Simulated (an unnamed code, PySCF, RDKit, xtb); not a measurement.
# C2H5Al2: a search for the lowest isomer, part 2 of 2

Only the formula C2H5Al2 is given (odd number of electrons). Aim: find the structure of lowest free energy at 600 K, then its properties.

xtb, the unnamed code and PySCF; isolated molecules.

## (11) c339c at MP2/def2-TZVPP

Contents of input.yaml:

```yaml
crystal:
  periodic: [false, false, false]
  atoms:
    - {symbol: C, position_ang: [-0.816612, 2.139523, -2.612905]}
    - {symbol: C, position_ang: [0.618645, -0.355734, -2.723238]}
    - {symbol: Al, position_ang: [1.023904, 1.521260, -2.294788]}
    - {symbol: Al, position_ang: [-1.002269, 0.413658, -3.602853]}
    - {symbol: H, position_ang: [-1.408178, 1.938236, -1.689942]}
    - {symbol: H, position_ang: [-1.117052, 3.133460, -2.973212]}
    - {symbol: H, position_ang: [2.398835, 2.304089, -2.113413]}
    - {symbol: H, position_ang: [1.311468, -1.088897, -3.159650]}
    - {symbol: H, position_ang: [0.182054, -0.826550, -1.812158]}
basis:
  gaussian:
    orbitals: def2-TZVPP
magnetization:
  spin_polarized: true
  initial_magnetization: 1
correlation:
  method: mp2
  frozen_orbitals: {C: 1, H: 0, Al: 5}
```

Run with:

```
$ dft run input.yaml --threads 2 --pin off --max-ram 4350MiB --events-out events.jsonl --progress --plain --runs-dir runs
```

Log, cut to the lines that bear on the results:

```text
Warning: RAYON_NUM_THREADS=2 ignored (pool sized by the plan → 2); use --threads N
Functional definition: HF
  name "HF"
[...]
1259 factors; integrals over basis functions are off by at most 1.3e-3 eV
[...]
mean field -15305.75226055 eV, -562.4760209637 hartree, gradient 4.1e-6 eV, S^2 0.759964; 0 other end points of the search recorded, 0 dependent functions left out
12 core orbitals not correlated: weight in the atoms' cores, before any rotation towards them, 1.000 or more for the frozen orbitals, at most 0.000 for the correlated occupied ones
reference -15305.75226055 eV, -562.4760209637 hartree; 10, 9 occupied and 194, 195 virtual orbitals, 1259 factors
second order -13.06179555 eV of doubles, -0.00000000 eV of singles
Total energy: -15318.81405610 eV, -562.9560330967 hartree
```

Run time: 4.8 s. Hardware: 2 threads of Arm Neoverse V2, shared host.

## (12) c882b at CCSD(T)/def2-SVP

Contents of input.yaml:

```yaml
basis:
  gaussian: {orbitals: def2-SVP}
crystal:
  periodic: [false, false, false]
  atoms:
    - symbol: C
      position_ang: [-0.577586, -0.040132, -0.834270]
    - symbol: C
      position_ang: [0.138962, -1.021624, -0.298046]
    - symbol: Al
      position_ang: [0.069636, -3.005371, 0.023851]
    - symbol: Al
      position_ang: [1.836901, -1.453395, 0.632227]
    - symbol: H
      position_ang: [0.879675, -2.542849, 1.612661]
    - symbol: H
      position_ang: [-1.560845, -0.206499, -1.298023]
    - symbol: H
      position_ang: [-0.230376, 1.003850, -0.847623]
    - symbol: H
      position_ang: [3.173411, -0.814840, 1.188616]
    - symbol: H
      position_ang: [1.868945, -2.897155, -0.357214]
magnetization: {spin_polarized: true, initial_magnetization: 1}
correlation: {method: ccsd_t, frozen_orbitals: {C: 1, H: 0, Al: 5}}
scf: {omitted_lower_state_checks: [cluster_reference]}
```

Run with:

```
$ dft run input.yaml --threads 2 --pin off --max-ram 4350MiB --events-out events.jsonl --progress --plain --runs-dir runs
```

Log, cut to the lines that bear on the results:

```text
Warning: RAYON_NUM_THREADS=2 ignored (pool sized by the plan → 2); use --threads N
Functional definition: HF
  name "HF"
[...]
865 factors; integrals over basis functions are off by at most 1.3e-3 eV
[...]
mean field -15297.83074891 eV, -562.1849107804 hartree, gradient 1.4e-6 eV, S^2 0.891914; 4 other end points of the search recorded, 0 dependent functions left out
12 core orbitals not correlated: weight in the atoms' cores, before any rotation towards them, 1.000 or more for the frozen orbitals, at most 0.000 for the correlated occupied ones
reference -15297.83074891 eV, -562.1849107804 hartree; 10, 9 occupied and 67, 68 virtual orbitals, 865 factors
second order -10.32550271 eV of doubles, -0.00000000 eV of singles
cycle   1  -11.13571025 eV  change   -8.1e-1 eV  update   1.1e-1
[...]
cycle  13  -11.79212694 eV  change    3.8e-6 eV  update   1.1e-5
perturbative correction -0.47751019 eV, -0.0175481759 hartree
Total energy: -15310.10038604 eV, -562.6358116283 hartree
Checks for a lower state left out: cluster_reference
```

Run time: 9 s. Hardware: 2 threads of Arm Neoverse V2, shared host.

## (13) Putting it together

Energies in kcal/mol from c339c; G adds the thermal terms to the CCSD(T)/def2-SVP + MP2/def2-TZVPP - MP2/def2-SVP energy.

| label | SMILES | spin | PBE0-D3(BJ)/def2-SVP | HF/def2-SVP | MP2/def2-SVP | CCSD(T)/def2-SVP + MP2/def2-TZVPP - MP2/def2-SVP | G | share at equilibrium | T1 |
| --- | --- | --- | --- | --- | --- | --- | --- | --- | --- |
| c339c | [CH2]1[Al]2[CH2][AlH]12 ‡ | doublet | 0.0 | 0.0 | 0.0 | 0.0 | 0.0 | 100.0 % | 0.018 |
| c882b | [CH2][C]1[Al]2[H][AlH]1[H]2 ‡ | doublet | 22.4 | 22.2 | 28.0 | 21.5 | 21.0 | < 0.1 % | 0.033 |

‡ marks the bonded skeleton alone, with all bonds drawn single: no Lewis structure was assigned that passes a check against the bond lengths.

Lowest found: c339c, `[CH2]1[Al]2[CH2][AlH]12` ‡, a doublet of point group Cs. Bond lengths: C1–Al3 1.967 Å, C2–Al3 1.967 Å, C1–Al4 1.998 Å, C2–Al4 1.998 Å, C1–H5 1.115 Å, C1–H6 1.099 Å, Al3–H7 1.593 Å, C2–H8 1.099 Å, C2–H9 1.115 Å. Some angles: C1–Al3–C2 94.1°, Al3–C1–Al4 84.0°, Al3–C2–Al4 84.0°, C1–Al4–C2 92.2°, C1–Al3–H7 132.2°, C2–Al3–H7 132.2°, Al3–C1–H5 107.8°, Al3–C1–H6 126.4°, Al4–C1–H5 101.8°, Al4–C1–H6 126.4°.

```xyz
9

C    -0.8166    2.1395   -2.6129
C     0.6186   -0.3557   -2.7232
Al    1.0239    1.5213   -2.2948
Al   -1.0023    0.4137   -3.6029
H    -1.4082    1.9382   -1.6899
H    -1.1171    3.1335   -2.9732
H     2.3988    2.3041   -2.1134
H     1.3115   -1.0889   -3.1597
H     0.1821   -0.8266   -1.8122
```

‡ marks the bonded skeleton alone, with all bonds drawn single: no Lewis structure was assigned that passes a check against the bond lengths.

## (14) Density, orbitals and dipole (PBE0/def2-TZVPD)

Contents of input.yaml:

```yaml
crystal:
  periodic: [false, false, false]
  atoms:
    - {symbol: C, position_ang: [-0.816612, 2.139523, -2.612905]}
    - {symbol: C, position_ang: [0.618645, -0.355734, -2.723238]}
    - {symbol: Al, position_ang: [1.023904, 1.521260, -2.294788]}
    - {symbol: Al, position_ang: [-1.002269, 0.413658, -3.602853]}
    - {symbol: H, position_ang: [-1.408178, 1.938236, -1.689942]}
    - {symbol: H, position_ang: [-1.117052, 3.133460, -2.973212]}
    - {symbol: H, position_ang: [2.398835, 2.304089, -2.113413]}
    - {symbol: H, position_ang: [1.311468, -1.088897, -3.159650]}
    - {symbol: H, position_ang: [0.182054, -0.826550, -1.812158]}
basis:
  gaussian: {orbitals: def2-TZVPD}
output: {forces: true, orbitals: {seedname: orbitals}}
magnetization: {spin_polarized: true, initial_magnetization: 1}
hamiltonian: {xc: pbe0}
```

Run with:

```
$ dft run input.yaml --threads 2 --pin off --max-ram 4350MiB --events-out events.jsonl --progress --plain --runs-dir runs
```

Log, cut to the lines that bear on the results:

```text
Warning: RAYON_NUM_THREADS=2 ignored (pool sized by the plan → 2); use --threads N
Functional definition: PBE0
  name "PBE0"
[...]
1191 factors; their error is unknown
[...]
mean field -15340.28031018 eV, -563.7449033837 hartree, gradient 1.9e-5 eV, S^2 0.754146; 0 other end points of the search recorded, 0 dependent functions left out
[...]
reference -15340.28035742 eV, -563.7449051199 hartree; 22, 21 occupied and 183, 184 virtual orbitals, 1191 factors
[...]
Atom 4 at    -1.408178     1.938236    -1.689942 Å, force     0.140050     0.035720    -0.212499 eV/Å
Atom 5 at    -1.117052     3.133460    -2.973212 Å, force     0.098791    -0.315768     0.103158 eV/Å
Atom 6 at     2.398835     2.304089    -2.113413 Å, force    -0.027311    -0.015615    -0.001936 eV/Å
Atom 7 at     1.311468    -1.088897    -3.159650 Å, force    -0.218889     0.236589     0.127471 eV/Å
Atom 8 at     0.182054    -0.826550    -1.812158 Å, force     0.093248     0.116909    -0.208794 eV/Å
Dipole moment:    -0.067621    -0.041583     0.060977 e Å
```

It took 9.6 s on 2 threads of Arm Neoverse V2, shared host; peak memory 0.61 GiB.

## (15) Frequencies after a tight-binding relaxation (GFN2-xTB)

Contents of start.xyz:

```xyz
9
c339c
C     -0.816612     2.139523    -2.612905
C      0.618645    -0.355734    -2.723238
Al     1.023904     1.521260    -2.294788
Al    -1.002269     0.413658    -3.602853
H     -1.408178     1.938236    -1.689942
H     -1.117052     3.133460    -2.973212
H      2.398835     2.304089    -2.113413
H      1.311468    -1.088897    -3.159650
H      0.182054    -0.826550    -1.812158
```

Run with:

```
$ xtb start.xyz --gfn 2 --ohess tight --uhf 1
```

Log, cut to the lines that bear on the results:

```text
[...]
         ::                     SUMMARY                     ::
         :::::::::::::::::::::::::::::::::::::::::::::::::::::
         :: total energy              -8.818288445841 Eh    ::
         :: gradient norm              0.000080917733 Eh/a0 ::
         :: HOMO-LUMO gap              2.218581802596 eV    ::
         ::.................................................::
         :: SCC energy                -8.919918685771 Eh    ::
         :: -> isotropic ES            0.040482392716 Eh    ::
         :: -> anisotropic ES          0.006142149982 Eh    ::
         :: -> anisotropic XC         -0.006672298051 Eh    ::
         :: -> dispersion             -0.004416468476 Eh    ::
         :: repulsion energy           0.101630239930 Eh    ::
         :: add. restraining           0.000000000000 Eh    ::
         :: total charge              -0.000000000000 e     ::
         :::::::::::::::::::::::::::::::::::::::::::::::::::::
[...]
          | TOTAL ENERGY               -8.818288445833 Eh   |
          | TOTAL ENTHALPY             -8.759020077681 Eh   |
          | TOTAL FREE ENERGY          -8.796563129113 Eh   |
          | GRADIENT NORM               0.000080864786 Eh/α |
[...]
```

## (16) Electronic excitations (TD-B3LYP/def2-SVPD)

Edit start.xyz of step 15 so:

```diff
@@ -1,3 +1,3 @@
 9
-c339c
+C2H5Al2
 C     -0.816612     2.139523    -2.612905
```

Contents of calc.py:

```python
from pyscf import gto, dft, tdscf

system = gto.M(
    atom='start.xyz',
    charge=0,
    max_memory=3100,
    spin=1,
    basis='def2-svpd',
    verbose=3,
)

ks = dft.UKS(system, xc='b3lyp')
ks = ks.density_fit(auxbasis='def2-universal-jkfit')
ks.grids.level = 2
ks.max_cycle = 100
ks.kernel()
if not ks.converged:
    ks = ks.newton().run(ks.mo_coeff, ks.mo_occ)

energy = ks.e_tot
print('E = %.10f Eh' % energy)

td = tdscf.TDA(ks)
td.nstates = 5
td.kernel()
td.analyze()
roots = td.e * 27.211386
osc = td.oscillator_strength()
print('state   eV      nm      f')
for i, (w, f) in enumerate(zip(roots, osc), 1):
    print('%3d %9.4f %8.1f %9.5f' % (i, w, 1239.842 / w, f))
```

Run with:

```
$ OMP_NUM_THREADS=2 python calc.py
```

Log:

```text
WARN: HOMO -0.167210164968485 >= LUMO -0.167210164968484

converged SCF energy = -563.864156581183  <S^2> = 0.75330051  2S+1 = 2.0032978
E = -563.8641565812 Eh
Excitation energies (eV)
[2.13171489 2.69627427 2.96965043 3.69099548 3.72905351]

** Excitation energies and oscillator strengths **
state   eV      nm      f
  1    2.1317    581.6   0.02183
  2    2.6963    459.8   0.01057
  3    2.9697    417.5   0.02136
  4    3.6910    335.9   0.00012
  5    3.7291    332.5   0.01360
```

The roots found:

| excited state | energy (eV) | strength |
| --- | --- | --- |
| 1 | 2.132 | 0.0218 |
| 2 | 2.696 | 0.0106 |
| 3 | 2.970 | 0.0214 |
| 4 | 3.691 | 0.0001 |
| 5 | 3.729 | 0.0136 |

## (17) The cation at the same geometry (PBE0/def2-TZVPD)

Edit input.yaml of step 14 so:

```diff
@@ -13,5 +13,6 @@
 basis:
-  gaussian: {orbitals: def2-TZVPD}
-output: {forces: true, orbitals: {seedname: orbitals}}
-magnetization: {spin_polarized: true, initial_magnetization: 1}
-hamiltonian: {xc: pbe0}
+  gaussian:
+    orbitals: def2-TZVPD
+hamiltonian:
+  xc: pbe0
+total_charge: 1
```

Run with:

```
$ dft run input.yaml --threads 2 --pin off --max-ram 4350MiB --events-out events.jsonl --progress --plain --runs-dir runs
```

Log, cut to the lines that bear on the results:

```text
Warning: RAYON_NUM_THREADS=2 ignored (pool sized by the plan → 2); use --threads N
Functional definition: PBE0
  name "PBE0"
[...]
1191 factors; their error is unknown
[...]
mean field -15333.28595512 eV, -563.4878655762 hartree, gradient 4.5e-5 eV, S^2 0.000000; 0 other end points of the search recorded, 0 dependent functions left out
reference -15333.28599130 eV, -563.4878669057 hartree; 21, 21 occupied and 184, 184 virtual orbitals, 1191 factors
Total energy: -15333.28599130 eV, -563.4878669057 hartree
```

Run time: 3.3 s. Hardware: 2 threads of Arm Neoverse V2, shared host.

Difference from the parent: 6.99 eV. Only this spin of the product was run; a higher spin can lie lower.

## (18) The anion at the same geometry (PBE0/def2-TZVPD)

Contents of input.yaml:

```yaml
crystal:
  periodic: [false, false, false]
  atoms:
    - symbol: C
      position_ang: [-0.816612, 2.139523, -2.612905]
    - symbol: C
      position_ang: [0.618645, -0.355734, -2.723238]
    - symbol: Al
      position_ang: [1.023904, 1.521260, -2.294788]
    - symbol: Al
      position_ang: [-1.002269, 0.413658, -3.602853]
    - symbol: H
      position_ang: [-1.408178, 1.938236, -1.689942]
    - symbol: H
      position_ang: [-1.117052, 3.133460, -2.973212]
    - symbol: H
      position_ang: [2.398835, 2.304089, -2.113413]
    - symbol: H
      position_ang: [1.311468, -1.088897, -3.159650]
    - symbol: H
      position_ang: [0.182054, -0.826550, -1.812158]
basis:
  gaussian:
    orbitals: def2-TZVPD
total_charge: -1
hamiltonian:
  xc: pbe0
scf:
  lower_state_search: "off"
```

Run with:

```
$ dft run input.yaml --threads 2 --pin off --max-ram 4350MiB --events-out events.jsonl --progress --plain --runs-dir runs
```

Log, cut to the lines that bear on the results:

```text
Warning: RAYON_NUM_THREADS=2 ignored (pool sized by the plan → 2); use --threads N
Functional definition: PBE0
  name "PBE0"
[...]
1191 factors; their error is unknown
[...]
mean field -15341.27681396 eV, -563.7815242221 hartree, gradient 1.9e-6 eV, S^2 0.000000; 0 other end points of the search recorded, 0 dependent functions left out
reference -15341.27685698 eV, -563.7815258030 hartree; 22, 22 occupied and 183, 183 virtual orbitals, 1191 factors
Total energy: -15341.27685698 eV, -563.7815258030 hartree
Checks for a lower state left out: stability, starts, cluster_reference, orbital_swaps, neighbouring_geometries, increment
```

It took 2 s on 2 threads of Arm Neoverse V2, shared host.

Parent less the species with the added electron: 1.00 eV.

## (19) The quartet at the same geometry (PBE0/def2-TZVPD)

Contents of input.yaml:

```yaml
crystal:
  periodic: [false, false, false]
  atoms:
    - {symbol: C, position_ang: [-0.816612, 2.139523, -2.612905]}
    - {symbol: C, position_ang: [0.618645, -0.355734, -2.723238]}
    - {symbol: Al, position_ang: [1.023904, 1.521260, -2.294788]}
    - {symbol: Al, position_ang: [-1.002269, 0.413658, -3.602853]}
    - {symbol: H, position_ang: [-1.408178, 1.938236, -1.689942]}
    - {symbol: H, position_ang: [-1.117052, 3.133460, -2.973212]}
    - {symbol: H, position_ang: [2.398835, 2.304089, -2.113413]}
    - {symbol: H, position_ang: [1.311468, -1.088897, -3.159650]}
    - {symbol: H, position_ang: [0.182054, -0.826550, -1.812158]}
basis:
  gaussian:
    orbitals: def2-TZVPD
magnetization:
  spin_polarized: true
  initial_magnetization: 3
hamiltonian:
  xc: {name: PBE0}
```

Run with:

```
$ dft run input.yaml --threads 2 --pin off --max-ram 4350MiB --events-out events.jsonl --progress --plain --runs-dir runs
```

Log, cut to the lines that bear on the results:

```text
Warning: RAYON_NUM_THREADS=2 ignored (pool sized by the plan → 2); use --threads N
Functional definition: PBE0
  name "PBE0"
[...]
1191 factors; their error is unknown
[...]
mean field -15336.87523880 eV, -563.6197693185 hartree, gradient 4.1e-5 eV, S^2 3.758342; 6 other end points of the search recorded, 0 dependent functions left out
reference -15336.87528468 eV, -563.6197710045 hartree; 23, 20 occupied and 182, 185 virtual orbitals, 1191 factors
Total energy: -15336.87528468 eV, -563.6197710045 hartree
```

Run time: 13 s. Hardware: 2 threads of Arm Neoverse V2, shared host; peak memory 0.62 GiB.

It lies 3.41 eV above the doublet.

## (20) Stability of the SCF solution (PBE0/def2-SVP)

Contents of job.py:

```python
from pyscf import gto, dft

mol = gto.M(
    atom=[
    ('C', (-0.816612, 2.139523, -2.612905)),
    ('C', (0.618645, -0.355734, -2.723238)),
    ('Al', (1.023904, 1.521260, -2.294788)),
    ('Al', (-1.002269, 0.413658, -3.602853)),
    ('H', (-1.408178, 1.938236, -1.689942)),
    ('H', (-1.117052, 3.133460, -2.973212)),
    ('H', (2.398835, 2.304089, -2.113413)),
    ('H', (1.311468, -1.088897, -3.159650)),
    ('H', (0.182054, -0.826550, -1.812158)),
],
    spin=1,
    charge=0,
    max_memory=3100,
    verbose=3,
    basis='def2-svp',
)

mf = dft.UKS(mol, xc='pbe0')
mf = mf.density_fit(auxbasis='def2-universal-jkfit')
mf.max_cycle = 100
mf.grids.level = 3
mf.kernel()
if not mf.converged:
    mf = mf.newton().run(mf.mo_coeff, mf.mo_occ)

e_tot = mf.e_tot
print(f'total energy: {e_tot:.8f} hartree')
mo_i, mo_e, stable_i, stable_e = mf.stability(internal=True, external=True, return_status=True)
print('stable: internal', stable_i, 'external', stable_e)
```

Run with:

```
$ OMP_NUM_THREADS=2 python job.py
```

Log:

```text
WARN: HOMO -0.165919681968981 >= LUMO -0.165919681968981

converged SCF energy = -563.489078264562  <S^2> = 0.7534505  2S+1 = 2.0034475
total energy: -563.48907826 hartree
<class 'pyscf.df.df_jk.DFUKS'> wavefunction is stable in the internal stability analysis
<class 'pyscf.df.df_jk.DFUKS'> wavefunction is stable in the real -> complex stability analysis
<class 'pyscf.df.df_jk.DFUKS'> wavefunction has an UHF/UKS -> GHF/GKS instability
stable: internal True external False
```

The stability test raises a flag; for an open shell a flag towards a general spinor solution can be the free rotation of the spin.

## (21) Results

The summary covers parts 1 to 2.

```
                                                       quantity                                                                                 value
                                         lowest structure found                                                [CH2]1[Al]2[CH2][AlH]12 ‡, doublet, Cs
                                                  next finalist                     [CH2][C]1[Al]2[H][AlH]1[H]2 ‡, doublet, 21.0 kcal/mol higher in G
                      share at equilibrium, among the finalists                                                                               100.0 %
                                                         funnel  198 starts, 69 minima at GFN2-xTB, 17 screening runs, 2 rescued, 3 relaxed, 2 ranked
harmonic wavenumbers, lowest and highest (PBE0-D3(BJ)/def2-SVP)                                                                     148 and 3174 cm⁻¹
                            rotational constants, same geometry                                                           0.2322, 0.1554, 0.0993 cm⁻¹
                                dipole moment (PBE0/def2-TZVPD)                                                                                0.48 D
           HOMO energy (highest over α and β) (PBE0/def2-TZVPD)                                                                              -5.18 eV
            LUMO energy (lowest over α and β) (PBE0/def2-TZVPD)                                                                              -2.37 eV
                         lowest excitation (TD-B3LYP/def2-SVPD)                                                                   2.13 eV (f = 0.022)
             vertical ionisation energy (to the singlet cation)                                                                               6.99 eV
                                     vertical electron affinity                                                                               1.00 eV
                                  vertical quartet less doublet                                                                              +3.41 eV
```

`[CH2]1[Al]2[CH2][AlH]12` ‡ comes out lowest. Among the finalists first place is clear (21.0 kcal/mol); structures outside the list aren't covered. PBE0-D3(BJ)/def2-SVP, HF/def2-SVP and MP2/def2-SVP already put its bonding pattern lowest among the structures in one piece. 35 minima inside the window were never screened. The stability test raises a flag; for an open shell a flag towards a general spinor solution can be the free rotation of the spin. Lowest found is not proven lowest: the search is finite, and each finalist counts with one conformer. Patterns outside the rules of the enumeration were met only by chance.

‡ marks the bonded skeleton alone, with all bonds drawn single: no Lewis structure was assigned that passes a check against the bond lengths.
